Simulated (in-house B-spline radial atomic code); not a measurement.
# Hs: a test of the box radius

How far can the box radius be changed before the Hs run goes wrong?

The numbers are computed with in-house B-spline radial atomic code version 1 (scalar-relativistic (spin-free one-electron X2C) OLYP, spin-polarised, spherical fractional occupations, Fermi nucleus, basis-set limit), except any that are marked as measured or tabulated.

## Step 1: What is computed

| Property | Result |
| --- | --- |
| element | hassium (Z = 108) |
| charge | 0 |
| electrons | 108 |
| configuration | [Rn] 5f14 6d6 7s2 |
| Hamiltonian | scalar-relativistic (X2C) |
| nucleus | Fermi, rms radius 5.967 fm |

The outer shells:

[Rn] 5f14 6d6 7s2
```
[Rn] core
5f [↑↓][↑↓][↑↓][↑↓][↑↓][↑↓][↑↓]
6d [↑↓][↑ ][↑ ][↑ ][↑ ]
7s [↑↓]
```

Where spins are not typed, each open shell is filled with up spins first.

A run counts as converged when the orbital gradient is under the tolerance times 108 hartree (or under the basis's noise floor) and the energy moved by less than 1e-8 hartree times the root of its size. Energy differences under 1e-04 hartree are noise.

## Step 2: Reference run with standard settings

Input settings:

```ini
Z = 108
electrons = 108.0
configuration = [Rn] 5f14 6d6 7s2
hamiltonian = x2c
method = optx,lyp
spin_polarised = True
nucleus = fermi
rms_radius = 5.966643181944908
mass_number = 269
atomic_mass = 269.133649
speed_of_light = 137.035999084
knot_spacing = 0.22
spline_order = 8
gauss_points = 12
box_radius = 50
max_iterations = 70
damping = 0.5
damped_steps = 3
diis_vectors = 10
tolerance = 1e-08
start = Thomas-Fermi
```

Command:

```console
> python run_scf.py task.json out
```

task.json lists these runs, among others, and the program works through them in turn.

Main fields of the result record, rounded:

```text
{
  "status": "converged",
  "scf [iteration, energy, orbital gradient]": [
    [1, -42623.0655365, 2.72],
    [2, -42626.5189067, 0.373],
    [3, -42628.2083681, 0.0999],
    [4, -42628.3903377, 0.048],
    [5, -42628.3741301, 0.0247],
    [6, -42628.3911229, 0.018],
    [7, -42628.4061939, 0.00167],
    [8, -42628.4063581, 0.000275],
    [9, -42628.4063627, 3.97e-05],
    [10, -42628.4063628, 4.02e-06],
    [11, -42628.4063628, 6.3e-07]
  ],
  "energy [hartree]": {"total": -42628.4063628, "kinetic": 58590.2605364, "nuclear": -116036.395888, "coulomb": 15497.8784142, "xc": -680.149425834},
  "orbitals [hartree, bohr; first row names the columns]": [
    ["name", "occ", "eps", "<r>"],
    ["1s up", 1.0, -6359.9494, 0.0094713],
    ["1s down", 1.0, -6359.9495, 0.0094713],
    ["2s up", 1.0, -1271.0923, 0.042859],
    ["2s down", 1.0, -1271.0883, 0.042859],
    ["2p up", 3.0, -994.52151, 0.042424],
    ["2p down", 3.0, -994.51793, 0.042424],
    ["3s up", 1.0, -337.11266, 0.11379],
    ["3s down", 1.0, -337.1111, 0.11379],
    ["3p up", 3.0, -262.63806, 0.12136],
    ["3p down", 3.0, -262.63647, 0.12136],
    ["3d up", 5.0, -207.88103, 0.1131],
    ["3d down", 5.0, -207.87817, 0.1131],
    ["4s up", 1.0, -94.090794, 0.24461],
    ["4s down", 1.0, -94.087682, 0.24461],
    ["4p up", 3.0, -69.791308, 0.26962],
    ["4p down", 3.0, -69.788384, 0.26962],
    ["4d up", 5.0, -49.249322, 0.28068],
    ["4d down", 5.0, -49.245827, 0.28068],
    ["5s up", 1.0, -23.30978, 0.48789],
    ["5s down", 1.0, -23.302389, 0.48792],
    ["5p up", 3.0, -15.253127, 0.5562],
    ["5p down", 3.0, -15.247027, 0.55626],
    ["4f up", 7.0, -30.511324, 0.26802],
    ["4f down", 7.0, -30.508024, 0.26801],
    ["5d up", 5.0, -7.9913765, 0.63732],
    ["5d down", 5.0, -7.9860374, 0.63716],
    ["6s up", 1.0, -3.8297546, 1.0297],
    ["6s down", 1.0, -3.7996023, 1.0241],
    ["6p up", 3.0, -1.795913, 1.2877],
    ["6p down", 3.0, -1.7321286, 1.275],
    ["5f up", 7.0, -1.5805824, 0.80369],
    ["5f down", 7.0, -1.5666389, 0.7988],
    ["6d up", 5.0, -0.21745543, 2.0464],
    ["6d down", 1.0, -0.12892423, 2.176],
    ["7s up", 1.0, -0.29763617, 2.7256],
    ["7s down", 1.0, -0.23020437, 2.9228]
  ],
  "sum_r [bohr^k]": {"-1": 1159.69, "1": 60.81338, "2": 83.0273}
}
```

It took 0.27 s on 1 thread, shared host.

## Step 3: Box radius 2

Settings: those of step 2 with these lines changed.

```diff
@@ -14,3 +14,3 @@
 gauss_points = 12
-box_radius = 50
+box_radius = 2.0
 max_iterations = 70
```

From the record:

```text
{
  "status": "converged",
  "warnings": ["5s up reaches the box edge", "5s down reaches the box edge", "5p up reaches the box edge", "5p down reaches the box edge", "5d up reaches the box edge", "5d down reaches the box edge", "6s up reaches the box edge", "6s down reaches the box edge", "6p up has a positive eigenvalue: unbound, held by the box", "6p down has a positive eigenvalue: unbound, held by the box", "5f up has a positive eigenvalue: unbound, held by the box", "5f down has a positive eigenvalue: unbound, held by the box", "6d up has a positive eigenvalue: unbound, held by the box", "6d down has a positive eigenvalue: unbound, held by the box", "7s up has a positive eigenvalue: unbound, held by the box", "7s down has a positive eigenvalue: unbound, held by the box"],
  "scf [iteration, energy, orbital gradient]": [
    [1, -42598.1867817, 2.74],
    [2, -42601.4965765, 0.467],
    [3, -42605.8381737, 0.0982],
    [4, -42605.8803351, 0.0446],
    [5, -42605.8829102, 0.00864],
    [6, -42605.8831502, 0.00224],
    [7, -42605.8832092, 0.00058],
    [8, -42605.8832177, 2.42e-05],
    [9, -42605.8832177, 1.01e-06]
  ],
  "energy [hartree]": {"total": -42605.8832177, "kinetic": 58689.8095056, "nuclear": -116400.370668, "coulomb": 15790.6863012, "xc": -686.008356626},
  "orbitals [hartree, bohr; first row names the columns]": [
    ["name", "occ", "eps", "<r>"],
    ["1s up", 1.0, -6356.6702, 0.0094714],
    ["1s down", 1.0, -6356.6703, 0.0094714],
    ["2s up", 1.0, -1267.9167, 0.042861],
    ["2s down", 1.0, -1267.9034, 0.042861],
    ["2p up", 3.0, -991.34684, 0.042427],
    ["2p down", 3.0, -991.33472, 0.042427],
    ["3s up", 1.0, -334.06439, 0.1138],
    ["3s down", 1.0, -334.05828, 0.1138],
    ["3p up", 3.0, -259.59705, 0.12138],
    ["3p down", 3.0, -259.59073, 0.12138],
    ["3d up", 5.0, -204.83344, 0.11312],
    ["3d down", 5.0, -204.82318, 0.11312],
    ["4s up", 1.0, -91.13401, 0.24471],
    ["4s down", 1.0, -91.123024, 0.24471],
    ["4p up", 3.0, -66.850011, 0.26979],
    ["4p down", 3.0, -66.839692, 0.26978],
    ["4d up", 5.0, -46.316585, 0.28096],
    ["4d down", 5.0, -46.30434, 0.28094],
    ["5s up", 1.0, -20.531931, 0.48923],
    ["5s down", 1.0, -20.505145, 0.4893],
    ["5p up", 3.0, -12.525939, 0.55914],
    ["5p down", 3.0, -12.502269, 0.55923],
    ["4f up", 7.0, -27.577596, 0.26842],
    ["4f down", 7.0, -27.565733, 0.26839],
    ["5d up", 5.0, -5.3358571, 0.64588],
    ["5d down", 5.0, -5.3127166, 0.64525],
    ["6s up", 1.0, -1.5293828, 1.0247],
    ["6s down", 1.0, -1.4508254, 1.0187],
    ["6p up", 3.0, 0.57554133, 1.1552],
    ["6p down", 3.0, 0.69094355, 1.1493],
    ["5f up", 7.0, 0.93779817, 0.81505],
    ["5f down", 7.0, 0.98065818, 0.80887],
    ["6d up", 5.0, 2.8666492, 1.2425],
    ["6d down", 1.0, 3.0074868, 1.2381],
    ["7s up", 1.0, 4.9791776, 1.2527],
    ["7s down", 1.0, 5.1137041, 1.2535]
  ],
  "sum_r [bohr^k]": {"-1": 1163.101, "1": 52.19226, "2": 45.55571},
  "energy_minus_base [hartree]": 22.5231451
}
```

Wall time 0.09 s (1 thread, shared host).

energy_minus_base is the energy less that of the reference run.

It converged, but the warnings show orbitals that are unbound or carry amplitude at the edge of the box (from a small box or a coarse basis), so the numbers can't be trusted as the atom's.

## Step 4: Box radius 3

Settings: those of step 3 with these lines changed.

```diff
@@ -14,3 +14,3 @@
 gauss_points = 12
-box_radius = 2.0
+box_radius = 3.0
 max_iterations = 70
```

From the record:

```text
{
  "status": "converged",
  "warnings": ["5d up reaches the box edge", "5d down reaches the box edge", "6s up reaches the box edge", "6s down reaches the box edge", "6p up reaches the box edge", "6p down reaches the box edge", "5f up reaches the box edge", "5f down reaches the box edge", "6d up has a positive eigenvalue: unbound, held by the box", "6d down has a positive eigenvalue: unbound, held by the box", "7s up has a positive eigenvalue: unbound, held by the box", "7s down has a positive eigenvalue: unbound, held by the box"],
  "scf [iteration, energy, orbital gradient]": [
    [1, -42619.6431136, 2.73],
    [2, -42622.8733162, 0.397],
    [3, -42625.3980977, 0.0983],
    [4, -42625.5248939, 0.0473],
    [5, -42625.5257961, 0.0169],
    [6, -42625.5283962, 0.0101],
    [7, -42625.5312634, 0.0011],
    [8, -42625.5312987, 4.96e-05],
    [9, -42625.5312988, 2.72e-06],
    [10, -42625.5312988, 1.99e-07]
  ],
  "energy [hartree]": {"total": -42625.5312988, "kinetic": 58604.6520755, "nuclear": -116128.696976, "coulomb": 15580.064852, "xc": -681.551250667},
  "orbitals [hartree, bohr; first row names the columns]": [
    ["name", "occ", "eps", "<r>"],
    ["1s up", 1.0, -6359.1133, 0.0094713],
    ["1s down", 1.0, -6359.1135, 0.0094713],
    ["2s up", 1.0, -1270.269, 0.042859],
    ["2s down", 1.0, -1270.2635, 0.042859],
    ["2p up", 3.0, -993.69854, 0.042425],
    ["2p down", 3.0, -993.6936, 0.042425],
    ["3s up", 1.0, -336.30759, 0.11379],
    ["3s down", 1.0, -336.30544, 0.11379],
    ["3p up", 3.0, -261.8339, 0.12136],
    ["3p down", 3.0, -261.83169, 0.12136],
    ["3d up", 5.0, -207.07584, 0.1131],
    ["3d down", 5.0, -207.0719, 0.1131],
    ["4s up", 1.0, -93.294381, 0.24462],
    ["4s down", 1.0, -93.290098, 0.24462],
    ["4p up", 3.0, -68.996231, 0.26964],
    ["4p down", 3.0, -68.992216, 0.26963],
    ["4d up", 5.0, -48.455029, 0.28071],
    ["4d down", 5.0, -48.450233, 0.2807],
    ["5s up", 1.0, -22.529897, 0.48799],
    ["5s down", 1.0, -22.51964, 0.48803],
    ["5p up", 3.0, -14.476898, 0.55641],
    ["5p down", 3.0, -14.468334, 0.55647],
    ["4f up", 7.0, -29.717593, 0.26806],
    ["4f down", 7.0, -29.713055, 0.26804],
    ["5d up", 5.0, -7.2202607, 0.63805],
    ["5d down", 5.0, -7.2124869, 0.63779],
    ["6s up", 1.0, -3.110525, 1.0399],
    ["6s down", 1.0, -3.0684759, 1.0332],
    ["6p up", 3.0, -1.1329087, 1.2989],
    ["6p down", 3.0, -1.0530854, 1.2874],
    ["5f up", 7.0, -0.83058165, 0.81291],
    ["5f down", 7.0, -0.810701, 0.80656],
    ["6d up", 5.0, 0.50122188, 1.6436],
    ["6d down", 1.0, 0.61295847, 1.6357],
    ["7s up", 1.0, 0.70306201, 1.8656],
    ["7s down", 1.0, 0.81420458, 1.8669]
  ],
  "sum_r [bohr^k]": {"-1": 1160.554, "1": 56.56128, "2": 59.79972},
  "energy_minus_base [hartree]": 2.87506397
}
```

Wall time 0.11 s (1 thread, shared host).

It converged, but the warnings show orbitals that are unbound or carry amplitude at the edge of the box (from a small box or a coarse basis), so the numbers can't be trusted as the atom's.

## Step 5: Box radius 5

Settings: those of step 4 with these lines changed.

```diff
@@ -14,3 +14,3 @@
 gauss_points = 12
-box_radius = 3.0
+box_radius = 5.0
 max_iterations = 70
```

From the record:

```text
{
  "status": "converged",
  "warnings": ["6p up reaches the box edge", "6p down reaches the box edge", "5f up reaches the box edge", "5f down reaches the box edge", "6d up reaches the box edge", "6d down reaches the box edge", "7s up reaches the box edge", "7s down reaches the box edge"],
  "scf [iteration, energy, orbital gradient]": [
    [1, -42622.8381353, 2.72],
    [2, -42626.3121598, 0.377],
    [3, -42628.1342882, 0.0999],
    [4, -42628.2606133, 0.0474],
    [5, -42628.2582259, 0.0193],
    [6, -42628.2632529, 0.0129],
    [7, -42628.2691113, 0.00131],
    [8, -42628.2691631, 7.6e-05],
    [9, -42628.2691633, 1.32e-05],
    [10, -42628.2691633, 1.03e-06]
  ],
  "energy [hartree]": {"total": -42628.2691633, "kinetic": 58591.246141, "nuclear": -116048.379134, "coulomb": 15509.1662788, "xc": -680.302449287},
  "orbitals [hartree, bohr; first row names the columns]": [
    ["name", "occ", "eps", "<r>"],
    ["1s up", 1.0, -6359.8402, 0.0094713],
    ["1s down", 1.0, -6359.8404, 0.0094713],
    ["2s up", 1.0, -1270.984, 0.042859],
    ["2s down", 1.0, -1270.98, 0.042859],
    ["2p up", 3.0, -994.41324, 0.042424],
    ["2p down", 3.0, -994.40968, 0.042424],
    ["3s up", 1.0, -337.00522, 0.11379],
    ["3s down", 1.0, -337.00369, 0.11379],
    ["3p up", 3.0, -262.53066, 0.12136],
    ["3p down", 3.0, -262.5291, 0.12136],
    ["3d up", 5.0, -207.77358, 0.1131],
    ["3d down", 5.0, -207.77074, 0.1131],
    ["4s up", 1.0, -93.983666, 0.24461],
    ["4s down", 1.0, -93.980586, 0.24461],
    ["4p up", 3.0, -69.684234, 0.26962],
    ["4p down", 3.0, -69.681347, 0.26962],
    ["4d up", 5.0, -49.142276, 0.28068],
    ["4d down", 5.0, -49.138822, 0.28068],
    ["5s up", 1.0, -23.203275, 0.48789],
    ["5s down", 1.0, -23.195942, 0.48792],
    ["5p up", 3.0, -15.146769, 0.55621],
    ["5p down", 3.0, -15.140731, 0.55627],
    ["4f up", 7.0, -30.404314, 0.26802],
    ["4f down", 7.0, -30.401053, 0.26801],
    ["5d up", 5.0, -7.8852044, 0.63734],
    ["5d down", 5.0, -7.8799369, 0.63718],
    ["6s up", 1.0, -3.7254271, 1.0302],
    ["6s down", 1.0, -3.6952621, 1.0247],
    ["6p up", 3.0, -1.6955906, 1.2912],
    ["6p down", 3.0, -1.6321213, 1.2789],
    ["5f up", 7.0, -1.4752544, 0.80431],
    ["5f down", 7.0, -1.4613553, 0.79941],
    ["6d up", 5.0, -0.12838714, 1.977],
    ["6d down", 1.0, -0.037966712, 2.0083],
    ["7s up", 1.0, -0.2079013, 2.508],
    ["7s down", 1.0, -0.13206364, 2.5642]
  ],
  "sum_r [bohr^k]": {"-1": 1159.801, "1": 59.75435, "2": 75.30016},
  "energy_minus_base [hartree]": 0.137199484
}
```

Wall time 0.11 s (1 thread, shared host).

It converged, but the warnings show orbitals that are unbound or carry amplitude at the edge of the box (from a small box or a coarse basis), so the numbers can't be trusted as the atom's.

## Step 6: Box radius 7.5

Settings: those of step 5 with these lines changed.

```diff
@@ -14,3 +14,3 @@
 gauss_points = 12
-box_radius = 5.0
+box_radius = 7.5
 max_iterations = 70
```

From the record:

```text
{
  "status": "converged",
  "warnings": ["6d up reaches the box edge", "6d down reaches the box edge", "7s up reaches the box edge", "7s down reaches the box edge"],
  "scf [iteration, energy, orbital gradient]": [
    [1, -42623.0528615, 2.72],
    [2, -42626.5478139, 0.373],
    [3, -42628.2284383, 0.1],
    [4, -42628.3875335, 0.0478],
    [5, -42628.3758685, 0.0229],
    [6, -42628.3886654, 0.017],
    [7, -42628.4011222, 0.00146],
    [8, -42628.4012214, 0.000174],
    [9, -42628.401223, 3.22e-05],
    [10, -42628.401223, 3.13e-06],
    [11, -42628.401223, 4.44e-07]
  ],
  "energy [hartree]": {"total": -42628.401223, "kinetic": 58590.3154403, "nuclear": -116037.452708, "coulomb": 15498.8967292, "xc": -680.160684618},
  "orbitals [hartree, bohr; first row names the columns]": [
    ["name", "occ", "eps", "<r>"],
    ["1s up", 1.0, -6359.9397, 0.0094713],
    ["1s down", 1.0, -6359.9398, 0.0094713],
    ["2s up", 1.0, -1271.0827, 0.042859],
    ["2s down", 1.0, -1271.0787, 0.042859],
    ["2p up", 3.0, -994.51189, 0.042424],
    ["2p down", 3.0, -994.50833, 0.042424],
    ["3s up", 1.0, -337.10308, 0.11379],
    ["3s down", 1.0, -337.10153, 0.11379],
    ["3p up", 3.0, -262.62848, 0.12136],
    ["3p down", 3.0, -262.6269, 0.12136],
    ["3d up", 5.0, -207.87144, 0.1131],
    ["3d down", 5.0, -207.86859, 0.1131],
    ["4s up", 1.0, -94.081216, 0.24461],
    ["4s down", 1.0, -94.078119, 0.24461],
    ["4p up", 3.0, -69.781732, 0.26962],
    ["4p down", 3.0, -69.778824, 0.26962],
    ["4d up", 5.0, -49.239746, 0.28068],
    ["4d down", 5.0, -49.236269, 0.28068],
    ["5s up", 1.0, -23.300216, 0.48789],
    ["5s down", 1.0, -23.292857, 0.48792],
    ["5p up", 3.0, -15.243569, 0.55621],
    ["5p down", 3.0, -15.237499, 0.55626],
    ["4f up", 7.0, -30.501751, 0.26802],
    ["4f down", 7.0, -30.498467, 0.26801],
    ["5d up", 5.0, -7.9818253, 0.63732],
    ["5d down", 5.0, -7.9765163, 0.63716],
    ["6s up", 1.0, -3.8202319, 1.0297],
    ["6s down", 1.0, -3.7901783, 1.0241],
    ["6p up", 3.0, -1.7865268, 1.2879],
    ["6p down", 3.0, -1.7229634, 1.2753],
    ["5f up", 7.0, -1.5710498, 0.80371],
    ["5f down", 7.0, -1.5571621, 0.79883],
    ["6d up", 5.0, -0.20914947, 2.0402],
    ["6d down", 1.0, -0.12072621, 2.139],
    ["7s up", 1.0, -0.29036418, 2.7038],
    ["7s down", 1.0, -0.22261618, 2.8622]
  ],
  "sum_r [bohr^k]": {"-1": 1159.699, "1": 60.66434, "2": 81.63605},
  "energy_minus_base [hartree]": 0.00513977489
}
```

Run time: 0.12 s. Hardware: 1 thread, shared host.

It converged, but the warnings show orbitals that are unbound or carry amplitude at the edge of the box (from a small box or a coarse basis), so the numbers can't be trusted as the atom's.

## Step 7: Box radius 10

Settings: those of step 6 with these lines changed.

```diff
@@ -14,3 +14,3 @@
 gauss_points = 12
-box_radius = 7.5
+box_radius = 10.0
 max_iterations = 70
```

From the record:

```text
{
  "status": "converged",
  "warnings": ["6d up reaches the box edge", "6d down reaches the box edge", "7s up reaches the box edge", "7s down reaches the box edge"],
  "scf [iteration, energy, orbital gradient]": [
    [1, -42623.0648303, 2.72],
    [2, -42626.5396994, 0.373],
    [3, -42628.2164131, 0.0999],
    [4, -42628.3906096, 0.0479],
    [5, -42628.3752624, 0.024],
    [6, -42628.3912625, 0.0179],
    [7, -42628.4059973, 0.00158],
    [8, -42628.4061426, 0.000253],
    [9, -42628.4061464, 3.9e-05],
    [10, -42628.4061465, 3.86e-06],
    [11, -42628.4061465, 6.03e-07]
  ],
  "energy [hartree]": {"total": -42628.4061465, "kinetic": 58590.2634385, "nuclear": -116036.480769, "coulomb": 15497.9614224, "xc": -680.150238669},
  "orbitals [hartree, bohr; first row names the columns]": [
    ["name", "occ", "eps", "<r>"],
    ["1s up", 1.0, -6359.9486, 0.0094713],
    ["1s down", 1.0, -6359.9487, 0.0094713],
    ["2s up", 1.0, -1271.0916, 0.042859],
    ["2s down", 1.0, -1271.0875, 0.042859],
    ["2p up", 3.0, -994.52073, 0.042424],
    ["2p down", 3.0, -994.51715, 0.042424],
    ["3s up", 1.0, -337.11189, 0.11379],
    ["3s down", 1.0, -337.11033, 0.11379],
    ["3p up", 3.0, -262.63729, 0.12136],
    ["3p down", 3.0, -262.6357, 0.12136],
    ["3d up", 5.0, -207.88025, 0.1131],
    ["3d down", 5.0, -207.87739, 0.1131],
    ["4s up", 1.0, -94.090016, 0.24461],
    ["4s down", 1.0, -94.086905, 0.24461],
    ["4p up", 3.0, -69.79053, 0.26962],
    ["4p down", 3.0, -69.787608, 0.26962],
    ["4d up", 5.0, -49.248544, 0.28068],
    ["4d down", 5.0, -49.245051, 0.28068],
    ["5s up", 1.0, -23.309002, 0.48789],
    ["5s down", 1.0, -23.301614, 0.48792],
    ["5p up", 3.0, -15.252348, 0.5562],
    ["5p down", 3.0, -15.246253, 0.55626],
    ["4f up", 7.0, -30.510546, 0.26802],
    ["4f down", 7.0, -30.507248, 0.26801],
    ["5d up", 5.0, -7.9905984, 0.63732],
    ["5d down", 5.0, -7.985263, 0.63716],
    ["6s up", 1.0, -3.8289737, 1.0297],
    ["6s down", 1.0, -3.7988362, 1.0241],
    ["6p up", 3.0, -1.795137, 1.2877],
    ["6p down", 3.0, -1.7313844, 1.275],
    ["5f up", 7.0, -1.5798038, 0.80369],
    ["5f down", 7.0, -1.5658681, 0.7988],
    ["6d up", 5.0, -0.21676166, 2.046],
    ["6d down", 1.0, -0.1282518, 2.1694],
    ["7s up", 1.0, -0.29704848, 2.7245],
    ["7s down", 1.0, -0.22963107, 2.9166]
  ],
  "sum_r [bohr^k]": {"-1": 1159.69, "1": 60.79749, "2": 82.85071},
  "energy_minus_base [hartree]": 0.000216325338
}
```

Run time: 0.13 s. Hardware: 1 thread, shared host.

It converged, but the warnings show orbitals that are unbound or carry amplitude at the edge of the box (from a small box or a coarse basis), so the numbers can't be trusted as the atom's.

(Part 1 of 2 ends here.)
